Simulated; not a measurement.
# Cs2 (triplet): the potential curve near its minimum

The task, for Cs2 (triplet): the potential curve near its minimum. Spin multiplicity 3.

Program: an electronic-structure code. Level of theory: the levels named in each step. These are calculated values, not measurements.

**1. Starting point**

Bond lengths: Cs1–Cs2 4.866 Å.

Structure file:

```xyz
2

Cs    0.0000    0.0000    0.0000
Cs    0.0000    0.0000    4.8665
```

**2. A rough first relaxation, PBE-D4/def2-SVP**

This run stands in another session on the same molecule. It ended at:

```xyz
2

Cs    0.0000    0.0000   -0.6023
Cs    0.0000    0.0000    5.4688
```

**3. Relaxation, PBE0-D4/def2-TZVPP**

This run stands in another session on the same molecule. It ended at:

```xyz
2

Cs    0.0000    0.0000   -0.6187
Cs    0.0000    0.0000    5.4852
```

**4. Bond length 5.3715 Å, PBE0-D4/def2-QZVPP**

Input file input.yaml:

```yaml
crystal:
  periodic: [false, false, false]
  atoms:
    - { symbol: Cs, position_ang: [0.0, 0.0, 0.0] }
    - { symbol: Cs, position_ang: [0.0, 0.0, 5.3715] }
magnetization:
  spin_polarized: true
  initial_magnetization: 2
basis:
  gaussian: { orbitals: def2-QZVPP.json }
hamiltonian:
  xc: pbe0
  dispersion: d4
```

Command:

```console
dft run input.yaml --threads 2 --pin off --max-ram 5120MiB --backend cpu --events-out ev --progress --plain --runs-dir out
```

Standard output, cut to the lines that bear on the results:

```text
Warning: RAYON_NUM_THREADS=2 ignored (pool sized by the plan → 2); use --threads N
[...]
Functional definition: PBE0
[...]
690 factors; their error is unknown
[...]
mean field -1096.08584579 eV, -40.2804118790 hartree, gradient 1.1e-5 eV, S^2 2.000344; 13 other end points of the search recorded, 0 dependent functions left out
reference -1096.08588714 eV, -40.2804133986 hartree; 10, 8 occupied and 114, 116 virtual orbitals, 690 factors
Total energy: -1096.09998418 eV, -40.2809314555 hartree
```

Wall time 23 s (2 threads of AMD EPYC 7R43 (Zen 3), shared host); peak memory 0.32 GiB.

**5. Bond length 5.6156 Å, PBE0-D4/def2-QZVPP**

Edit input.yaml of step 4 so:

```diff
@@ -4,3 +4,3 @@
     - { symbol: Cs, position_ang: [0.0, 0.0, 0.0] }
-    - { symbol: Cs, position_ang: [0.0, 0.0, 5.3715] }
+    - { symbol: Cs, position_ang: [0.0, 0.0, 5.6156] }
 magnetization:
```

Command:

```console
dft run input.yaml --threads 2 --pin off --max-ram 5120MiB --backend cpu --events-out ev --progress --plain --runs-dir out
```

Standard output, cut to the lines that bear on the results:

```text
Warning: RAYON_NUM_THREADS=2 ignored (pool sized by the plan → 2); use --threads N
[...]
[... 1 set-up line as earlier in the session ...]
[...]
690 factors; their error is unknown
[...]
mean field -1096.10158782 eV, -40.2809903882 hartree, gradient 2.0e-5 eV, S^2 2.000345; 13 other end points of the search recorded, 0 dependent functions left out
reference -1096.10163008 eV, -40.2809919410 hartree; 10, 8 occupied and 114, 116 virtual orbitals, 690 factors
Total energy: -1096.15646340 eV, -40.2830070285 hartree
```

Run time: 30 s. Hardware: 2 threads of AMD EPYC 7R43 (Zen 3), shared host; peak memory 0.32 GiB.

**6. Bond length 5.8293 Å, PBE0-D4/def2-QZVPP**

Edit input.yaml of step 5 so:

```diff
@@ -4,3 +4,3 @@
     - { symbol: Cs, position_ang: [0.0, 0.0, 0.0] }
-    - { symbol: Cs, position_ang: [0.0, 0.0, 5.6156] }
+    - { symbol: Cs, position_ang: [0.0, 0.0, 5.8293] }
 magnetization:
```

Command:

```console
dft run input.yaml --threads 2 --pin off --max-ram 5120MiB --backend cpu --events-out ev --progress --plain --runs-dir out
```

Standard output, cut to the lines that bear on the results:

```text
Warning: RAYON_NUM_THREADS=2 ignored (pool sized by the plan → 2); use --threads N
[...]
[... 1 set-up line as earlier in the session ...]
[...]
690 factors; their error is unknown
[...]
mean field -1096.10924146 eV, -40.2812716541 hartree, gradient 2.0e-5 eV, S^2 2.000347; 11 other end points of the search recorded, 0 dependent functions left out
reference -1096.10928443 eV, -40.2812732334 hartree; 10, 8 occupied and 114, 116 virtual orbitals, 690 factors
Total energy: -1096.24755394 eV, -40.2863545441 hartree
```

Wall time 24 s (2 threads of AMD EPYC 7R43 (Zen 3), shared host); peak memory 0.32 GiB.

**7. Bond length 5.9819 Å, PBE0-D4/def2-QZVPP**

Edit input.yaml of step 6 so:

```diff
@@ -4,3 +4,3 @@
     - { symbol: Cs, position_ang: [0.0, 0.0, 0.0] }
-    - { symbol: Cs, position_ang: [0.0, 0.0, 5.8293] }
+    - { symbol: Cs, position_ang: [0.0, 0.0, 5.9819] }
 magnetization:
```

Command:

```console
dft run input.yaml --threads 2 --pin off --max-ram 5120MiB --backend cpu --events-out ev --progress --plain --runs-dir out
```

Standard output, cut to the lines that bear on the results:

```text
Warning: RAYON_NUM_THREADS=2 ignored (pool sized by the plan → 2); use --threads N
[...]
[... 1 set-up line as earlier in the session ...]
[...]
690 factors; their error is unknown
[...]
mean field -1096.11212132 eV, -40.2813774869 hartree, gradient 2.2e-5 eV, S^2 2.000350; 11 other end points of the search recorded, 0 dependent functions left out
reference -1096.11216477 eV, -40.2813790838 hartree; 10, 8 occupied and 114, 116 virtual orbitals, 690 factors
Total energy: -1096.27679876 eV, -40.2874292712 hartree
```

Run time: 22 s. Hardware: 2 threads of AMD EPYC 7R43 (Zen 3), shared host; peak memory 0.31 GiB.

**8. Bond length 6.104 Å, PBE0-D4/def2-QZVPP**

Edit input.yaml of step 7 so:

```diff
@@ -4,3 +4,3 @@
     - { symbol: Cs, position_ang: [0.0, 0.0, 0.0] }
-    - { symbol: Cs, position_ang: [0.0, 0.0, 5.9819] }
+    - { symbol: Cs, position_ang: [0.0, 0.0, 6.104] }
 magnetization:
```

Command:

```console
dft run input.yaml --threads 2 --pin off --max-ram 5120MiB --backend cpu --events-out ev --progress --plain --runs-dir out
```

Standard output, cut to the lines that bear on the results:

```text
Warning: RAYON_NUM_THREADS=2 ignored (pool sized by the plan → 2); use --threads N
[...]
[... 1 set-up line as earlier in the session ...]
[...]
690 factors; their error is unknown
[...]
mean field -1096.11323432 eV, -40.2814183892 hartree, gradient 2.5e-5 eV, S^2 2.000353; 12 other end points of the search recorded, 0 dependent functions left out
reference -1096.11327814 eV, -40.2814199995 hartree; 10, 8 occupied and 114, 116 virtual orbitals, 690 factors
Total energy: -1096.28079638 eV, -40.2875761811 hartree
```

It took 22 s on 2 threads of AMD EPYC 7R43 (Zen 3), shared host; peak memory 0.33 GiB.

**9. Bond length 6.2565 Å, PBE0-D4/def2-QZVPP**

Edit input.yaml of step 8 so:

```diff
@@ -4,3 +4,3 @@
     - { symbol: Cs, position_ang: [0.0, 0.0, 0.0] }
-    - { symbol: Cs, position_ang: [0.0, 0.0, 6.104] }
+    - { symbol: Cs, position_ang: [0.0, 0.0, 6.2565] }
 magnetization:
```

Command:

```console
dft run input.yaml --threads 2 --pin off --max-ram 5120MiB --backend cpu --events-out ev --progress --plain --runs-dir out
```

Standard output, cut to the lines that bear on the results:

```text
Warning: RAYON_NUM_THREADS=2 ignored (pool sized by the plan → 2); use --threads N
[...]
[... 1 set-up line as earlier in the session ...]
[...]
690 factors; their error is unknown
[...]
mean field -1096.11345938 eV, -40.2814266598 hartree, gradient 2.5e-5 eV, S^2 2.000356; 11 other end points of the search recorded, 0 dependent functions left out
reference -1096.11350364 eV, -40.2814282862 hartree; 10, 8 occupied and 114, 116 virtual orbitals, 690 factors
Total energy: -1096.27558901 eV, -40.2873848140 hartree
```

Wall time 21 s (2 threads of AMD EPYC 7R43 (Zen 3), shared host); peak memory 0.31 GiB.

**10. Bond length 6.4397 Å, PBE0-D4/def2-QZVPP**

Edit input.yaml of step 9 so:

```diff
@@ -4,3 +4,3 @@
     - { symbol: Cs, position_ang: [0.0, 0.0, 0.0] }
-    - { symbol: Cs, position_ang: [0.0, 0.0, 6.2565] }
+    - { symbol: Cs, position_ang: [0.0, 0.0, 6.4397] }
 magnetization:
```

Command:

```console
dft run input.yaml --threads 2 --pin off --max-ram 5120MiB --backend cpu --events-out ev --progress --plain --runs-dir out
```

Standard output, cut to the lines that bear on the results:

```text
Warning: RAYON_NUM_THREADS=2 ignored (pool sized by the plan → 2); use --threads N
[...]
[... 1 set-up line as earlier in the session ...]
[...]
690 factors; their error is unknown
[...]
mean field -1096.11244499 eV, -40.2813893817 hartree, gradient 2.5e-5 eV, S^2 2.000361; 12 other end points of the search recorded, 0 dependent functions left out
reference -1096.11248974 eV, -40.2813910264 hartree; 10, 8 occupied and 114, 116 virtual orbitals, 690 factors
Total energy: -1096.26335315 eV, -40.2869351545 hartree
```

Wall time 19 s (2 threads of AMD EPYC 7R43 (Zen 3), shared host); peak memory 0.31 GiB.

**11. Bond length 6.6533 Å, PBE0-D4/def2-QZVPP**

Edit input.yaml of step 10 so:

```diff
@@ -4,3 +4,3 @@
     - { symbol: Cs, position_ang: [0.0, 0.0, 0.0] }
-    - { symbol: Cs, position_ang: [0.0, 0.0, 6.4397] }
+    - { symbol: Cs, position_ang: [0.0, 0.0, 6.6533] }
 magnetization:
```

Command:

```console
dft run input.yaml --threads 2 --pin off --max-ram 5120MiB --backend cpu --events-out ev --progress --plain --runs-dir out
```

Standard output, cut to the lines that bear on the results:

```text
Warning: RAYON_NUM_THREADS=2 ignored (pool sized by the plan → 2); use --threads N
[...]
[... 1 set-up line as earlier in the session ...]
[...]
690 factors; their error is unknown
[...]
mean field -1096.11006362 eV, -40.2813018680 hartree, gradient 2.5e-5 eV, S^2 2.000366; 10 other end points of the search recorded, 0 dependent functions left out
reference -1096.11010892 eV, -40.2813035328 hartree; 10, 8 occupied and 114, 116 virtual orbitals, 690 factors
Total energy: -1096.24596920 eV, -40.2862963060 hartree
```

Run time: 25 s. Hardware: 2 threads of AMD EPYC 7R43 (Zen 3), shared host; peak memory 0.34 GiB.

**12. Bond length 6.9585 Å, PBE0-D4/def2-QZVPP**

Edit input.yaml of step 11 so:

```diff
@@ -4,3 +4,3 @@
     - { symbol: Cs, position_ang: [0.0, 0.0, 0.0] }
-    - { symbol: Cs, position_ang: [0.0, 0.0, 6.6533] }
+    - { symbol: Cs, position_ang: [0.0, 0.0, 6.9585] }
 magnetization:
```

Command:

```console
dft run input.yaml --threads 2 --pin off --max-ram 5120MiB --backend cpu --events-out ev --progress --plain --runs-dir out
```

Standard output, cut to the lines that bear on the results:

```text
Warning: RAYON_NUM_THREADS=2 ignored (pool sized by the plan → 2); use --threads N
[...]
[... 1 set-up line as earlier in the session ...]
[...]
690 factors; their error is unknown
[...]
mean field -1096.10545441 eV, -40.2811324827 hartree, gradient 2.5e-5 eV, S^2 2.000375; 13 other end points of the search recorded, 0 dependent functions left out
reference -1096.10550045 eV, -40.2811341744 hartree; 10, 8 occupied and 114, 116 virtual orbitals, 690 factors
Total energy: -1096.21971650 eV, -40.2853315370 hartree
```

Wall time 27 s (2 threads of AMD EPYC 7R43 (Zen 3), shared host); peak memory 0.32 GiB.

**13. Bond length 5.3715 Å, PBE-D4/def2-QZVPP**

Input file input.yaml:

```yaml
crystal:
  periodic: [false, false, false]
  atoms:
    - { symbol: Cs, position_ang: [0.0, 0.0, 0.0] }
    - { symbol: Cs, position_ang: [0.0, 0.0, 5.3715] }
magnetization:
  spin_polarized: true
  initial_magnetization: 2
basis:
  gaussian: { orbitals: def2-QZVPP.json }
hamiltonian:
  xc: pbe
  dispersion: d4
```

Command:

```console
dft run input.yaml --threads 2 --pin off --max-ram 5120MiB --backend cpu --events-out ev --progress --plain --runs-dir out
```

Standard output, cut to the lines that bear on the results:

```text
Warning: RAYON_NUM_THREADS=2 ignored (pool sized by the plan → 2); use --threads N
[...]
Functional definition: PBE
[...]
690 factors; their error is unknown
[...]
mean field -1096.49835052 eV, -40.2955711482 hartree, gradient 2.7e-5 eV, S^2 2.000251; 14 other end points of the search recorded, 0 dependent functions left out
reference -1096.49840523 eV, -40.2955731588 hartree; 10, 8 occupied and 114, 116 virtual orbitals, 690 factors
Total energy: -1096.51379075 eV, -40.2961385664 hartree
```

Wall time 34 s (2 threads of AMD EPYC 7R43 (Zen 3), shared host); peak memory 0.31 GiB.

**14. Bond length 5.6156 Å, PBE-D4/def2-QZVPP**

Edit input.yaml of step 13 so:

```diff
@@ -4,3 +4,3 @@
     - { symbol: Cs, position_ang: [0.0, 0.0, 0.0] }
-    - { symbol: Cs, position_ang: [0.0, 0.0, 5.3715] }
+    - { symbol: Cs, position_ang: [0.0, 0.0, 5.6156] }
 magnetization:
```

Command:

```console
dft run input.yaml --threads 2 --pin off --max-ram 5120MiB --backend cpu --events-out ev --progress --plain --runs-dir out
```

Standard output, cut to the lines that bear on the results:

```text
Warning: RAYON_NUM_THREADS=2 ignored (pool sized by the plan → 2); use --threads N
[...]
[... 1 set-up line as earlier in the session ...]
[...]
690 factors; their error is unknown
[...]
mean field -1096.51219110 eV, -40.2960797802 hartree, gradient 3.9e-6 eV, S^2 2.000252; 10 other end points of the search recorded, 0 dependent functions left out
reference -1096.51224721 eV, -40.2960818422 hartree; 10, 8 occupied and 114, 116 virtual orbitals, 690 factors
Total energy: -1096.57110804 eV, -40.2982449380 hartree
```

Wall time 23 s (2 threads of AMD EPYC 7R43 (Zen 3), shared host); peak memory 0.31 GiB.

**15. Bond length 5.8293 Å, PBE-D4/def2-QZVPP**

Edit input.yaml of step 14 so:

```diff
@@ -4,3 +4,3 @@
     - { symbol: Cs, position_ang: [0.0, 0.0, 0.0] }
-    - { symbol: Cs, position_ang: [0.0, 0.0, 5.6156] }
+    - { symbol: Cs, position_ang: [0.0, 0.0, 5.8293] }
 magnetization:
```

Command:

```console
dft run input.yaml --threads 2 --pin off --max-ram 5120MiB --backend cpu --events-out ev --progress --plain --runs-dir out
```

Standard output, cut to the lines that bear on the results:

```text
Warning: RAYON_NUM_THREADS=2 ignored (pool sized by the plan → 2); use --threads N
[...]
[... 1 set-up line as earlier in the session ...]
[...]
690 factors; their error is unknown
[...]
mean field -1096.51835625 eV, -40.2963063455 hartree, gradient 4.5e-6 eV, S^2 2.000255; 10 other end points of the search recorded, 0 dependent functions left out
reference -1096.51841347 eV, -40.2963084483 hartree; 10, 8 occupied and 114, 116 virtual orbitals, 690 factors
Total energy: -1096.66443626 eV, -40.3016746868 hartree
```

Wall time 20 s (2 threads of AMD EPYC 7R43 (Zen 3), shared host); peak memory 0.3 GiB.

**16. Bond length 5.9819 Å, PBE-D4/def2-QZVPP**

Edit input.yaml of step 15 so:

```diff
@@ -4,3 +4,3 @@
     - { symbol: Cs, position_ang: [0.0, 0.0, 0.0] }
-    - { symbol: Cs, position_ang: [0.0, 0.0, 5.8293] }
+    - { symbol: Cs, position_ang: [0.0, 0.0, 5.9819] }
 magnetization:
```

Command:

```console
dft run input.yaml --threads 2 --pin off --max-ram 5120MiB --backend cpu --events-out ev --progress --plain --runs-dir out
```

Standard output, cut to the lines that bear on the results:

```text
Warning: RAYON_NUM_THREADS=2 ignored (pool sized by the plan → 2); use --threads N
[...]
[... 1 set-up line as earlier in the session ...]
[...]
690 factors; their error is unknown
[...]
mean field -1096.52026649 eV, -40.2963765453 hartree, gradient 5.0e-6 eV, S^2 2.000257; 10 other end points of the search recorded, 0 dependent functions left out
reference -1096.52032444 eV, -40.2963786750 hartree; 10, 8 occupied and 114, 116 virtual orbitals, 690 factors
Total energy: -1096.69204170 eV, -40.3026891678 hartree
```

Run time: 26 s. Hardware: 2 threads of AMD EPYC 7R43 (Zen 3), shared host; peak memory 0.31 GiB.

**17. Bond length 6.104 Å, PBE-D4/def2-QZVPP**

Edit input.yaml of step 16 so:

```diff
@@ -4,3 +4,3 @@
     - { symbol: Cs, position_ang: [0.0, 0.0, 0.0] }
-    - { symbol: Cs, position_ang: [0.0, 0.0, 5.9819] }
+    - { symbol: Cs, position_ang: [0.0, 0.0, 6.104] }
 magnetization:
```

Command:

```console
dft run input.yaml --threads 2 --pin off --max-ram 5120MiB --backend cpu --events-out ev --progress --plain --runs-dir out
```

Standard output, cut to the lines that bear on the results:

```text
Warning: RAYON_NUM_THREADS=2 ignored (pool sized by the plan → 2); use --threads N
[...]
[... 1 set-up line as earlier in the session ...]
[...]
690 factors; their error is unknown
[...]
mean field -1096.52065706 eV, -40.2963908986 hartree, gradient 5.2e-6 eV, S^2 2.000259; 11 other end points of the search recorded, 0 dependent functions left out
reference -1096.52071557 eV, -40.2963930487 hartree; 10, 8 occupied and 114, 116 virtual orbitals, 690 factors
Total energy: -1096.69365800 eV, -40.3027485659 hartree
```

Wall time 28 s (2 threads of AMD EPYC 7R43 (Zen 3), shared host); peak memory 0.31 GiB.

**18. Bond length 6.2565 Å, PBE-D4/def2-QZVPP**

Edit input.yaml of step 17 so:

```diff
@@ -4,3 +4,3 @@
     - { symbol: Cs, position_ang: [0.0, 0.0, 0.0] }
-    - { symbol: Cs, position_ang: [0.0, 0.0, 6.104] }
+    - { symbol: Cs, position_ang: [0.0, 0.0, 6.2565] }
 magnetization:
```

Command:

```console
dft run input.yaml --threads 2 --pin off --max-ram 5120MiB --backend cpu --events-out ev --progress --plain --runs-dir out
```

Standard output, cut to the lines that bear on the results:

```text
Warning: RAYON_NUM_THREADS=2 ignored (pool sized by the plan → 2); use --threads N
[...]
[... 1 set-up line as earlier in the session ...]
[...]
690 factors; their error is unknown
[...]
mean field -1096.52004309 eV, -40.2963683355 hartree, gradient 5.4e-6 eV, S^2 2.000262; 11 other end points of the search recorded, 0 dependent functions left out
reference -1096.52010225 eV, -40.2963705097 hartree; 10, 8 occupied and 114, 116 virtual orbitals, 690 factors
Total energy: -1096.68527450 eV, -40.3024404779 hartree
```

It took 26 s on 2 threads of AMD EPYC 7R43 (Zen 3), shared host; peak memory 0.3 GiB.

**19. Bond length 6.4397 Å, PBE-D4/def2-QZVPP**

Edit input.yaml of step 18 so:

```diff
@@ -4,3 +4,3 @@
     - { symbol: Cs, position_ang: [0.0, 0.0, 0.0] }
-    - { symbol: Cs, position_ang: [0.0, 0.0, 6.2565] }
+    - { symbol: Cs, position_ang: [0.0, 0.0, 6.4397] }
 magnetization:
```

Command:

```console
dft run input.yaml --threads 2 --pin off --max-ram 5120MiB --backend cpu --events-out ev --progress --plain --runs-dir out
```

Standard output, cut to the lines that bear on the results:

```text
Warning: RAYON_NUM_THREADS=2 ignored (pool sized by the plan → 2); use --threads N
[...]
[... 1 set-up line as earlier in the session ...]
[...]
690 factors; their error is unknown
[...]
mean field -1096.51811089 eV, -40.2962973286 hartree, gradient 3.6e-5 eV, S^2 2.000266; 11 other end points of the search recorded, 0 dependent functions left out
reference -1096.51817080 eV, -40.2962995300 hartree; 10, 8 occupied and 114, 116 virtual orbitals, 690 factors
Total energy: -1096.66953207 eV, -40.3018619544 hartree
```

Wall time 27 s (2 threads of AMD EPYC 7R43 (Zen 3), shared host); peak memory 0.3 GiB.

**20. Bond length 6.6533 Å, PBE-D4/def2-QZVPP**

Edit input.yaml of step 19 so:

```diff
@@ -4,3 +4,3 @@
     - { symbol: Cs, position_ang: [0.0, 0.0, 0.0] }
-    - { symbol: Cs, position_ang: [0.0, 0.0, 6.4397] }
+    - { symbol: Cs, position_ang: [0.0, 0.0, 6.6533] }
 magnetization:
```

Command:

```console
dft run input.yaml --threads 2 --pin off --max-ram 5120MiB --backend cpu --events-out ev --progress --plain --runs-dir out
```

Standard output, cut to the lines that bear on the results:

```text
Warning: RAYON_NUM_THREADS=2 ignored (pool sized by the plan → 2); use --threads N
[...]
[... 1 set-up line as earlier in the session ...]
[...]
690 factors; their error is unknown
[...]
mean field -1096.51478049 eV, -40.2961749386 hartree, gradient 3.0e-5 eV, S^2 2.000271; 11 other end points of the search recorded, 0 dependent functions left out
reference -1096.51484120 eV, -40.2961771697 hartree; 10, 8 occupied and 114, 116 virtual orbitals, 690 factors
Total energy: -1096.64877552 eV, -40.3010991651 hartree
```

Wall time 29 s (2 threads of AMD EPYC 7R43 (Zen 3), shared host); peak memory 0.3 GiB.

**21. Bond length 6.9585 Å, PBE-D4/def2-QZVPP**

Edit input.yaml of step 20 so:

```diff
@@ -4,3 +4,3 @@
     - { symbol: Cs, position_ang: [0.0, 0.0, 0.0] }
-    - { symbol: Cs, position_ang: [0.0, 0.0, 6.6533] }
+    - { symbol: Cs, position_ang: [0.0, 0.0, 6.9585] }
 magnetization:
```

Command:

```console
dft run input.yaml --threads 2 --pin off --max-ram 5120MiB --backend cpu --events-out ev --progress --plain --runs-dir out
```

Standard output, cut to the lines that bear on the results:

```text
Warning: RAYON_NUM_THREADS=2 ignored (pool sized by the plan → 2); use --threads N
[...]
[... 1 set-up line as earlier in the session ...]
[...]
690 factors; their error is unknown
[...]
mean field -1096.50903485 eV, -40.2959637904 hartree, gradient 4.9e-6 eV, S^2 2.000278; 10 other end points of the search recorded, 0 dependent functions left out
reference -1096.50909662 eV, -40.2959660602 hartree; 10, 8 occupied and 114, 116 virtual orbitals, 690 factors
Total energy: -1096.61913529 eV, -40.3000099067 hartree
```

Wall time 23 s (2 threads of AMD EPYC 7R43 (Zen 3), shared host); peak memory 0.29 GiB.

**22. Bond length 5.3715 Å, r2SCAN-D4/def2-QZVPP**

Input file input.yaml:

```yaml
crystal:
  periodic: [false, false, false]
  atoms:
    - { symbol: Cs, position_ang: [0.0, 0.0, 0.0] }
    - { symbol: Cs, position_ang: [0.0, 0.0, 5.3715] }
magnetization:
  spin_polarized: true
  initial_magnetization: 2
basis:
  gaussian: { orbitals: def2-QZVPP.json }
hamiltonian:
  xc: r2scan
  dispersion: d4
```

Command:

```console
dft run input.yaml --threads 2 --pin off --max-ram 5120MiB --backend cpu --events-out ev --progress --plain --runs-dir out
```

Standard output, cut to the lines that bear on the results:

```text
Warning: RAYON_NUM_THREADS=2 ignored (pool sized by the plan → 2); use --threads N
[...]
Functional definition: r2SCAN
[...]
690 factors; their error is unknown
[...]
mean field -1096.58768364 eV, -40.2988540798 hartree, gradient 7.8e-6 eV, S^2 2.000787; 14 other end points of the search recorded, 0 dependent functions left out
reference -1096.58776623 eV, -40.2988571151 hartree; 10, 8 occupied and 114, 116 virtual orbitals, 690 factors
Total energy: -1096.59010071 eV, -40.2989429057 hartree
```

Wall time 50 s (2 threads of AMD EPYC 7R43 (Zen 3), shared host); peak memory 0.42 GiB.

(Continued in part 2 of 2.)
